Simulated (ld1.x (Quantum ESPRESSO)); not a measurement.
# Lutetium: generating and testing a TM potential

Aim: build the potential from the settings below, then test how well it stands in for the atom: other configurations, scattering, ghost states and the plane-wave cutoff that it needs.

The numbers are computed with ld1.x (Quantum ESPRESSO) 7.5 (PBE, scalar-relativistic, spin-unpolarised reference atom).

### Step 1. Starting point

The settings as typed:

| Property | Result |
| --- | --- |
| element | lutetium (Lu, Z = 71) |
| type | norm-conserving Troullier–Martins (Kleinman–Bylander form) |
| frozen core | [Xe] |
| valence charge | 17 |
| reference configuration | 4f14 5d1 6s2 6p0 |
| partial waves | 6s (bound): rc 2.45 bohr; 6p (bound, empty): rc 3.70 bohr; 4f (bound): rc 1.20 bohr; 5d (bound): rc 2.40 bohr |
| local potential | the d channel |
| core correction | Bessel-smoothed model core inside 0.95 bohr |

### Step 2. Generation

File Lu.in:

```
 &input
   title='Lu', zed=71., rel=1, dft='PBE', iswitch=3,
   config='[Xe] 4f14 5d1 6s2 6p0',
   nld=4, rlderiv=4.00, eminld=-3.0, emaxld=5.0, deld=0.02
 /
 &inputp
   pseudotype=2, tm=.true., lloc=2,
   nlcc=.true., new_core_ps=.true., rcore=0.95,
   file_pseudopw='Lu.UPF', file_wfcaegen='ae.wfc', file_wfcncgen='nc.wfc', file_beta='beta', file_chi='chi'
 /
4
6S  1  0   2.00   0.00  2.45  2.45  0.0
6P  2  1   0.00   0.00  3.70  3.70  0.0
4F  4  3  14.00   0.00  1.20  1.20  0.0
5D  3  2   1.00   0.00  2.40  2.40  0.0
 &test
   configts(1)='4f14 5d1 6s2 6p0'
 /
```

Command:

```
ld1.x < Lu.in > Lu.out
```

Output in Lu.out (without the banner and most projector matrices):

```text
     Program LD1 v.7.5
     --------------------------- All-electron run ----------------------------

     Lu
     scalar relativistic calculation

     atomic number is 71.00
     dft =PBE   lsd =0 sic =0 latt =0  beta=0.20 tr2=1.0E-14
     Exchange-correlation= PBE
                           (   1   4   3   4   0   0   0)
     mesh =1271 r(mesh) = 100.71756 a.u. xmin = -7.00 dx = 0.01250
     1 Ry =  13.60569312 eV, c = 137.03599908

     n l     nl                  e(Ry)          e(Ha)          e(eV)
     1 0     1S 1( 2.00)     -4648.5360     -2324.2680    -63246.5547
     2 0     2S 1( 2.00)      -791.2845      -395.6422    -10765.9736
     2 1     2P 1( 6.00)      -696.0548      -348.0274     -9470.3078
     3 0     3S 1( 2.00)      -179.3236       -89.6618     -2439.8215
     3 1     3P 1( 6.00)      -150.7516       -75.3758     -2051.0794
     4 0     4S 1( 2.00)       -35.6988       -17.8494      -485.7065
     4 1     4P 1( 6.00)       -26.3256       -13.1628      -358.1779
     3 2     3D 1(10.00)      -116.4756       -58.2378     -1584.7315
     5 0     5S 1( 2.00)        -4.4877        -2.2439       -61.0585
     5 1     5P 1( 6.00)        -2.3270        -1.1635       -31.6611
     4 2     4D 1(10.00)       -14.1055        -7.0527      -191.9148
     4 3     4F 1(14.00)        -0.7073        -0.3537        -9.6238
     5 2     5D 1( 1.00)        -0.1286        -0.0643        -1.7493
     6 0     6S 1( 2.00)        -0.3424        -0.1712        -4.6591
     6 1     6P 1( 0.00)        -0.0988        -0.0494        -1.3448

     final scf error:  8.3E-15 reached in  37 iterations

     Etot =  -29126.697660 Ry,  -14563.348830 Ha, -396288.910042 eV

     Ekin =   31830.985536 Ry,   15915.492768 Ha,  433082.621009 eV
     Encl =  -71781.075823 Ry,  -35890.537911 Ha, -976631.289685 eV
     Eh   =   11423.681959 Ry,    5711.840979 Ha,  155427.111063 eV
     Exc  =    -600.289331 Ry,    -300.144666 Ha,   -8167.352428 eV

     normalization and overlap integrals

     s(1S/1S) =  1.000000  <r> =   0.0193  <r2> =    0.0005  r(max) =   0.0121
     s(2S/2S) =  1.000000  <r> =   0.0818  <r2> =    0.0079  r(max) =   0.0689
     s(2P/2P) =  1.000000  <r> =   0.0729  <r2> =    0.0065  r(max) =   0.0564
     s(3S/3S) =  1.000000  <r> =   0.2126  <r2> =    0.0517  r(max) =   0.1969
     s(3P/3P) =  1.000000  <r> =   0.2123  <r2> =    0.0523  r(max) =   0.1920
     s(4S/4S) =  1.000000  <r> =   0.4779  <r2> =    0.2579  r(max) =   0.4437
     s(4P/4P) =  1.000000  <r> =   0.5078  <r2> =    0.2935  r(max) =   0.4664
     s(3D/3D) =  1.000000  <r> =   0.1925  <r2> =    0.0434  r(max) =   0.1572
     s(5S/5S) =  1.000000  <r> =   1.1711  <r2> =    1.5453  r(max) =   1.0380
     s(5P/5P) =  1.000000  <r> =   1.3946  <r2> =    2.2180  r(max) =   1.1910
     s(4D/4D) =  1.000000  <r> =   0.5475  <r2> =    0.3481  r(max) =   0.4782
     s(4F/4F) =  1.000000  <r> =   0.7246  <r2> =    0.7011  r(max) =   0.4664
     s(5D/5D) =  1.000000  <r> =   2.9304  <r2> =   11.0633  r(max) =   1.8447
     s(6S/6S) =  1.000000  <r> =   3.6444  <r2> =   15.1664  r(max) =   3.0797
     s(6P/6P) =  1.000000  <r> =   5.3952  <r2> =   33.9240  r(max) =   4.2623

     ------------------------ End of All-electron run ------------------------

     --------------------- Generating NC pseudopotential ---------------------

      Generating local pot.: lloc=2, matching radius rcloc =   2.4000

      Computing core charge for nlcc:

       r > 0.95 : true rho core
      Core charge pseudized with two Bessel functions
      Integrated core pseudo-charge :  17.51

      Wfc   6S  rcut= 2.429  Using Troullier-Martins method

      Wfc   6P  rcut= 3.715  Using Troullier-Martins method

      Wfc   4F  rcut= 1.206  Using Troullier-Martins method

     ------------------- End of pseudopotential generation -------------------

     [... the all-electron block is printed once more ...]


     Computing logarithmic derivative in   3.97924
     Computing logarithmic derivative in   3.97924
     Computing the partial wave expansion
     R is outside the sphere for l=    0 j= 0.00
     R is outside the sphere for l=    1 j= 0.00
       no projector for channel:   2
     R is outside the sphere for l=    3 j= 0.00

     ---------------------- Testing the pseudopotential ----------------------

     Lu
     scalar relativistic calculation

     atomic number is 71.00   valence charge is 17.00
     dft =PBE   lsd =0 sic =0 latt =0  beta=0.20 tr2=1.0E-14
     mesh =1271 r(mesh) = 100.71756 xmin = -7.00 dx = 0.01250

     n l     nl             e AE (Ry)        e PS (Ry)    De AE-PS (Ry)
     4 3     4F   1(14.00)       -0.70733       -0.70733       -0.00000
     3 2     5D   1( 1.00)       -0.12857       -0.12857       -0.00000
     1 0     6S   1( 2.00)       -0.34244       -0.34244       -0.00000
     2 1     6P   1( 0.00)       -0.09884       -0.09884       -0.00000

     eps = 1.3E-15  iter =  9

     Etot =  -29126.697660 Ry,  -14563.348830 Ha, -396288.910042 eV
     Etotps =  -307.754010 Ry,    -153.877005 Ha,   -4187.206620 eV

     Ekin =     549.692054 Ry,     274.846027 Ha,    7478.941395 eV
     Encl =    -598.238783 Ry,    -299.119391 Ha,   -8139.453292 eV
     Ehrt =     267.779127 Ry,     133.889563 Ha,    3643.320625 eV
     Ecxc =     -81.864639 Ry,     -40.932320 Ha,   -1113.825158 eV
     (Ecc =     -34.384978 Ry,     -17.192489 Ha,    -467.831461 eV)
     Epseu=    -445.121769 Ry,    -222.560884 Ha,   -6056.190189 eV

     ---------------------- End of pseudopotential test ----------------------
```

Run time: 2.7 s. Hardware: 1 thread of Neoverse-V1, shared host. This counts the later configuration tests of the new file too.

Partial waves on a coarse radial grid (AE all-electron, PS pseudo):

| r (bohr) | 6s AE | 6s PS | 6p AE | 6p PS |
| --- | --- | --- | --- | --- |
| 0.185 | -0.0946 | 0.0253 | -0.0588 | 0.0014 |
| 0.370 | 0.1625 | 0.0502 | 0.1021 | 0.0054 |
| 0.555 | -0.0026 | 0.0746 | 0.0328 | 0.0123 |
| 0.740 | -0.2073 | 0.0985 | -0.0971 | 0.0221 |
| 0.925 | -0.2675 | 0.1226 | -0.1719 | 0.0350 |
| 1.110 | -0.2091 | 0.1484 | -0.1835 | 0.0512 |
| 1.295 | -0.0892 | 0.1788 | -0.1511 | 0.0708 |
| 1.480 | 0.0496 | 0.2173 | -0.0938 | 0.0940 |
| 1.665 | 0.1826 | 0.2672 | -0.0255 | 0.1209 |
| 1.850 | 0.2983 | 0.3293 | 0.0452 | 0.1513 |
| 2.035 | 0.3925 | 0.3990 | 0.1134 | 0.1848 |
| 2.220 | 0.4653 | 0.4657 | 0.1763 | 0.2208 |
| 2.405 | 0.5185 | 0.5185 | 0.2329 | 0.2581 |
| 2.590 | 0.5550 | 0.5550 | 0.2828 | 0.2955 |
| 2.775 | 0.5771 | 0.5771 | 0.3260 | 0.3315 |
| 2.960 | 0.5876 | 0.5876 | 0.3627 | 0.3646 |
| 3.145 | 0.5882 | 0.5882 | 0.3932 | 0.3937 |
| 3.330 | 0.5809 | 0.5809 | 0.4179 | 0.4180 |
| 3.515 | 0.5673 | 0.5673 | 0.4371 | 0.4371 |
| 3.700 | 0.5488 | 0.5488 | 0.4513 | 0.4513 |
| 3.885 | 0.5265 | 0.5265 | 0.4610 | 0.4610 |
| 4.070 | 0.5017 | 0.5017 | 0.4667 | 0.4667 |
| 4.255 | 0.4751 | 0.4751 | 0.4688 | 0.4688 |
| 4.440 | 0.4476 | 0.4476 | 0.4679 | 0.4679 |
| 4.625 | 0.4197 | 0.4197 | 0.4643 | 0.4643 |
| 4.810 | 0.3921 | 0.3921 | 0.4586 | 0.4586 |

### Step 3. Testing the new file in other configurations

File Lu.test.in:

```
 &input
   title='Lu', zed=71., rel=1, dft='PBE', iswitch=2,
   config='[Xe] 4f14 5d1 6s2 6p0'
 /
 &test
   file_pseudo='Lu.UPF', nconf=8,
   configts(1)='4f14 5d1 6s2 6p0',
   configts(2)='4f14 5d1 6s1 6p0',
   configts(3)='4f14 5d1 6s0 6p0',
   configts(4)='4f14 5d0 6s0 6p0',
   configts(5)='4f14 5d1 6s0 6p2',
   configts(6)='4f13 5d1 6s2 6p0',
   configts(7)='4f13 5d2 6s1 6p0',
   configts(8)='4f14 5d1.5 6s1.5 6p0'
 /
```

Command:

```
ld1.x < Lu.test.in > Lu.test.out
```

Lu.test.out, the pseudopotential blocks, each with the warnings that came before it:

```text
     ---------------------- Testing the pseudopotential ----------------------

     Lu
     scalar relativistic calculation

     atomic number is 71.00   valence charge is 17.00
     dft =PBE   lsd =0 sic =0 latt =0  beta=0.20 tr2=1.0E-14
     mesh =1271 r(mesh) = 100.71756 xmin = -7.00 dx = 0.01250

     n l     nl             e AE (Ry)        e PS (Ry)    De AE-PS (Ry)
     4 3     4F   1(14.00)       -0.70733       -0.70733       -0.00000
     3 2     5D   1( 1.00)       -0.12857       -0.12857       -0.00000
     1 0     6S   1( 2.00)       -0.34244       -0.34244       -0.00000
     2 1     6P   1( 0.00)       -0.09884       -0.09884       -0.00000

     eps = 4.6E-15  iter = 10

     Etot =  -29126.697660 Ry,  -14563.348830 Ha, -396288.910042 eV
     Etotps =  -307.754009 Ry,    -153.877005 Ha,   -4187.206605 eV

     Ekin =     549.692052 Ry,     274.846026 Ha,    7478.941369 eV
     Encl =    -598.238784 Ry,    -299.119392 Ha,   -8139.453303 eV
     Ehrt =     267.779128 Ry,     133.889564 Ha,    3643.320635 eV
     Ecxc =     -81.864639 Ry,     -40.932320 Ha,   -1113.825157 eV
     (Ecc =     -34.384978 Ry,     -17.192489 Ha,    -467.831461 eV)
     Epseu=    -445.121766 Ry,    -222.560883 Ha,   -6056.190148 eV

     ---------------------- End of pseudopotential test ----------------------

     Warning: n=2, l=1 expected 0 nodes, found 1
     ---------------------- Testing the pseudopotential ----------------------

     Lu
     [...]
     n l     nl             e AE (Ry)        e PS (Ry)    De AE-PS (Ry)
     4 3     4F   1(14.00)       -1.20018       -1.19642       -0.00376
     3 2     5D   1( 1.00)       -0.57837       -0.57880        0.00043
     1 0     6S   1( 1.00)       -0.75043       -0.75126        0.00083
     2 1     6P   1( 0.00)       -0.44222       -0.56615        0.12394  !

     eps = 6.8E-16  iter =  9

     Etot =  -29126.156336 Ry,  -14563.078168 Ha, -396281.544964 eV
     Etotps =  -307.212174 Ry,    -153.606087 Ha,   -4179.834564 eV
     dEtot_ae =       0.541323 Ry
     dEtot_ps =       0.541835 Ry,   Delta E=      -0.000512 Ry

     [...]
     ---------------------- End of pseudopotential test ----------------------

     ---------------------- Testing the pseudopotential ----------------------

     Lu
     [...]
     n l     nl             e AE (Ry)        e PS (Ry)    De AE-PS (Ry)
     4 3     4F   1(14.00)       -1.78679       -1.78265       -0.00415
     3 2     5D   1( 1.00)       -1.10711       -1.11105        0.00394
     1 0     6S   1( 0.00)       -1.21097       -1.21461        0.00365
     2 1     6P   1( 0.00)       -0.83773       -0.83773        0.00000

     eps = 4.6E-16  iter =  9

     Etot =  -29125.180370 Ry,  -14562.590185 Ha, -396268.266270 eV
     Etotps =  -306.233834 Ry,    -153.116917 Ha,   -4166.523572 eV
     dEtot_ae =       1.517289 Ry
     dEtot_ps =       1.520175 Ry,   Delta E=      -0.002886 Ry

     [...]
     ---------------------- End of pseudopotential test ----------------------

     Warning: n=4, l=3 expected 0 nodes, found 1
     ---------------------- Testing the pseudopotential ----------------------

     Lu
     [...]
     n l     nl             e AE (Ry)        e PS (Ry)    De AE-PS (Ry)
     4 3     4F   1(14.00)       -2.66105       -2.70875        0.04770  !
     3 2     5D   1( 0.00)       -1.84397       -1.87384        0.02987  !
     1 0     6S   1( 0.00)       -1.80314       -1.82050        0.01736  !
     2 1     6P   1( 0.00)       -1.33444       -1.33444        0.00000

     eps = 2.1E-15  iter =  7

     Etot =  -29123.713530 Ry,  -14561.856765 Ha, -396248.308892 eV
     Etotps =  -304.751753 Ry,    -152.375877 Ha,   -4146.358833 eV
     dEtot_ae =       2.984130 Ry
     dEtot_ps =       3.002256 Ry,   Delta E=      -0.018126 Ry

     [...]
     ---------------------- End of pseudopotential test ----------------------

     BEWARE! Errors in PS-KS equations
     Warning: n=1, l=0 expected 0 nodes, found 4
     Warning: n=3, l=2 expected 0 nodes, found 4
     ---------------------- Testing the pseudopotential ----------------------

     Lu
     [...]
     n l     nl             e AE (Ry)        e PS (Ry)    De AE-PS (Ry)
     4 3     4F   1(14.00)       -0.91416       -1.11743        0.20326  !
     3 2     5D   1( 1.00)       -0.28283       -0.00000       -0.28283  !
     1 0     6S   1( 0.00)       -0.45758       -0.45758        0.00000
     2 1     6P   1( 2.00)       -0.18560       -0.18560        0.00000

     eps = 6.7E-15  iter = 45

     Etot =  -29126.180936 Ry,  -14563.090468 Ha, -396281.879666 eV
     Etotps =   -50.753194 Ry,     -25.376597 Ha,    -690.532381 eV
     dEtot_ae =       0.516723 Ry
     dEtot_ps =     257.000815 Ry,   Delta E=    -256.484092 Ry

     [...]
     ---------------------- End of pseudopotential test ----------------------

     ---------------------- Testing the pseudopotential ----------------------

     Lu
     [...]
     n l     nl             e AE (Ry)        e PS (Ry)    De AE-PS (Ry)
     4 3     4F   1(13.00)       -1.91673       -2.13480        0.21808  !
     3 2     5D   1( 1.00)       -0.79252       -0.83682        0.04429  !
     1 0     6S   1( 2.00)       -0.86047       -0.85772       -0.00275
     2 1     6P   1( 0.00)       -0.50574       -0.50574        0.00000

     eps = 3.4E-15  iter = 17

     Etot =  -29125.408616 Ry,  -14562.704308 Ha, -396271.371708 eV
     Etotps =  -306.368461 Ry,    -153.184231 Ha,   -4168.355266 eV
     dEtot_ae =       1.289044 Ry
     dEtot_ps =       1.385548 Ry,   Delta E=      -0.096504 Ry

     [...]
     ---------------------- End of pseudopotential test ----------------------

     BEWARE! Errors in PS-KS equations
     ---------------------- Testing the pseudopotential ----------------------

     Lu
     [...]
     n l     nl             e AE (Ry)        e PS (Ry)    De AE-PS (Ry)
     4 3     4F   1(13.00)       -1.73923       -1.89596        0.15673  !
     3 2     5D   1( 2.00)       -0.68225       -0.70461        0.02235  !
     1 0     6S   1( 1.00)       -0.79500       -0.78846       -0.00653  !
     2 1     6P   1( 0.00)       -0.46395       -0.46395        0.00000

     eps = 3.7E-15  iter = 22

     Etot =  -29125.317837 Ry,  -14562.658919 Ha, -396270.136606 eV
     Etotps =  -306.314822 Ry,    -153.157411 Ha,   -4167.625461 eV
     dEtot_ae =       1.379822 Ry
     dEtot_ps =       1.439187 Ry,   Delta E=      -0.059365 Ry

     [...]
     ---------------------- End of pseudopotential test ----------------------

     BEWARE! Errors in PS-KS equations
     ---------------------- Testing the pseudopotential ----------------------

     Lu
     [...]
     n l     nl             e AE (Ry)        e PS (Ry)    De AE-PS (Ry)
     4 3     4F   1(14.00)       -0.66805       -0.65901       -0.00904  !
     3 2     5D   1( 1.50)       -0.11073       -0.10993       -0.00080
     1 0     6S   1( 1.50)       -0.33227       -0.33289        0.00062
     2 1     6P   1( 0.00)       -0.09651       -0.09732        0.00081

     eps = 4.8E-15  iter =  9

     Etot =  -29126.588831 Ry,  -14563.294415 Ha, -396287.429349 eV
     Etotps =  -307.644670 Ry,    -153.822335 Ha,   -4185.718970 eV
     dEtot_ae =       0.108829 Ry
     dEtot_ps =       0.109339 Ry,   Delta E=      -0.000510 Ry

     [...]
     ---------------------- End of pseudopotential test ----------------------
```

3 tests gave no usable energy difference (4f14 5d1 6s0 6p2; 4f13 5d2 6s1 6p0; 4f14 5d1.5 6s1.5 6p0).

Excitation and ionisation energies from 4f14 5d1 6s2 6p0, with the error of the potential. A star marks tests that logged a warning.

```tsv
valence configuration	charge	ΔE all-electron (eV)	error AE − PS (meV)
4f14 5d1 6s1 6p0 *	+1	7.365	-7.0
4f14 5d1 6s0 6p0	+2	20.644	-39
4f14 5d0 6s0 6p0 *	+3	40.601	-247
4f13 5d1 6s2 6p0	+1	17.538	-1313
```

### Step 4. Scattering by logarithmic derivatives

Taken from the files of the generation run. The phase is arctan(r·u′/u) with u = r·R, unwrapped, with energies in Ry. A pole is an energy at which the radial function vanishes at the test radius. The pseudo phase is shifted by a multiple of π to meet the all-electron one at the reference energy. Levels narrower than the energy grid can be missing from the poles. The last column is the largest difference on the grid between −1 and +1 Ry.

| channel | radius (bohr) | reference (Ry) | poles AE | poles PS | window around the reference with phases within 0.05 rad (Ry) | largest difference near zero (rad) |
| --- | --- | --- | --- | --- | --- | --- |
| s | 3.98 | -0.34 | 0.24, 3.79 | -2.13, 0.24, 3.27 | -2.1 to 1.4 | 0.005 |
| p | 3.98 | -0.10 | -2.33, 1.00, 4.83 | -0.25, 1.05, 4.45 | -0.2 to 2.5 | 3.134 |
| d | 3.98 | -0.13 | 0.07, 2.48 | 0.07, 2.48 | below 4.2 | 0.000 |
| f | 3.98 | -0.71 | -0.71, 1.88, 4.86 | -0.71, 1.93 | below 2.7 | 0.038 |

Phases (rad) along the scan:

| E (Ry) | p AE | p PS | d AE | d PS |
| --- | --- | --- | --- | --- |
| -3.00 | 1.415 | 1.416 | 1.424 | 1.424 |
| -2.52 | 1.393 | 1.400 | 1.410 | 1.410 |
| -2.04 | -1.757 | 1.377 | 1.392 | 1.392 |
| -1.56 | -1.794 | 1.343 | 1.364 | 1.364 |
| -1.08 | -1.855 | 1.281 | 1.317 | 1.317 |
| -0.60 | -1.999 | 1.131 | 1.197 | 1.197 |
| -0.12 | -2.772 | -2.772 | -0.955 | -0.955 |
| 0.36 | -4.406 | -4.390 | -1.796 | -1.796 |
| 0.84 | -4.670 | -4.659 | -2.313 | -2.313 |
| 1.32 | -4.780 | -4.770 | -4.178 | -4.178 |
| 1.80 | -4.886 | -4.875 | -4.564 | -4.564 |
| 2.28 | -5.118 | -5.115 | -4.680 | -4.681 |
| 2.76 | -6.652 | -6.889 | -4.751 | -4.752 |
| 3.24 | -7.576 | -7.634 | -4.822 | -4.824 |
| 3.72 | -7.733 | -7.767 | -4.945 | -4.950 |
| 4.20 | -7.800 | -7.829 | -5.495 | -5.560 |
| 4.68 | -7.843 | -7.875 | -7.412 | -7.444 |

### Step 5. Plane-wave convergence, by spherical Bessel functions

This step uses the generator's waves and projectors in a separate script. Basis: spherical Bessel functions vanishing at 20 bohr, q² up to the cutoff; potential fixed at the reference.

All-electron valence levels (Ry): 6s -0.3424, 6p -0.0988, 4f -0.7073, 5d -0.1286. The lowest levels of each channel (Ry) by cutoff; the last column sums, over occupied levels, occupation times the distance from the level at 400 Ry. A positive value at high cutoff is not a bound level.

| cutoff (Ry) | s #1 | s #2 | p #1 | p #2 | f #1 | d #1 | Σ f·Δε (mRy) |
| --- | --- | --- | --- | --- | --- | --- | --- |
| 8 | -1.4039 | -0.3348 | -0.0988 | 0.0427 | 0.0969 | -0.0499 | 11349.4 |
| 15 | -2.0864 | -0.3416 | -0.1964 | -0.0988 | 0.0969 | -0.1131 | 11272.6 |
| 25 | -2.1214 | -0.3422 | -0.2546 | -0.0988 | 0.0969 | -0.1282 | 11256.3 |
| 40 | -2.1221 | -0.3424 | -0.2554 | -0.0988 | 0.0969 | -0.1285 | 11255.6 |
| 55 | -2.1221 | -0.3424 | -0.2556 | -0.0988 | 0.0969 | -0.1286 | 11255.5 |
| 90 | -2.1223 | -0.3424 | -0.2556 | -0.0988 | 0.0969 | -0.1286 | 11255.5 |
| 120 | -2.1223 | -0.3424 | -0.2556 | -0.0988 | 0.0969 | -0.1286 | 11255.3 |
| 180 | -2.1223 | -0.3424 | -0.2556 | -0.0988 | -0.4487 | -0.1286 | 3616.8 |
| 260 | -2.1223 | -0.3424 | -0.2556 | -0.0988 | -0.7043 | -0.1286 | 38.9 |
| 300 | -2.1223 | -0.3424 | -0.2556 | -0.0988 | -0.7066 | -0.1286 | 5.7 |
| 400 | -2.1223 | -0.3424 | -0.2556 | -0.0988 | -0.7070 | -0.1286 | 0.0 |

The sum stays within 10 mRy from 300 Ry and within 1 mRy only somewhere over 300 Ry. The sum leaves out empty levels, which can need more. Ghost test: ghost states, bound below the all-electron valence or empty levels of the same l: s at -28.9 eV, p at -3.5 eV.

### Step 6. Summary of results

| quantity | value |
| --- | --- |
| cutoffs for 10 and 1 mRy, occupied levels | 300 Ry and over 300 Ry |
| bound ghosts | s at -28.88 eV, p at -3.48 eV |
| largest test error (AE − PS) | -1313 meV, for 4f13 5d1 6s2 6p0 (3 tests unsolved) |
| largest phase difference near zero energy, channels read | 3.134 rad |

What this shows: It has a bound ghost (s, p), a state that the atom doesn't have, and that rules the file out. The worst unpolarised test, 4f13 5d1 6s2 6p0, is off by 1313 meV on 17.5 eV; by total energies transferability rates as poor. Of the tests 3 gave no usable energy difference, which is a warning in itself. It counts as very hard, with 300 Ry needed at the looser tolerance. The tighter tolerance needs over 300 Ry, and converged work needs a cutoff nearer that. The slowest occupied level is 4f: taken alone it needs 300 Ry to come within 1 mRy, against 25 Ry for 5d. Near zero energy the largest phase difference among the channels read is 3.13 rad, in the p channel. A step near π is an extra or missing state, not a misfit of shape. The pseudo curves have poles with no partner nearby in the atom's: s at -2.13 Ry, p at -0.25 Ry. All of this concerns the isolated atom, not yet a solid.
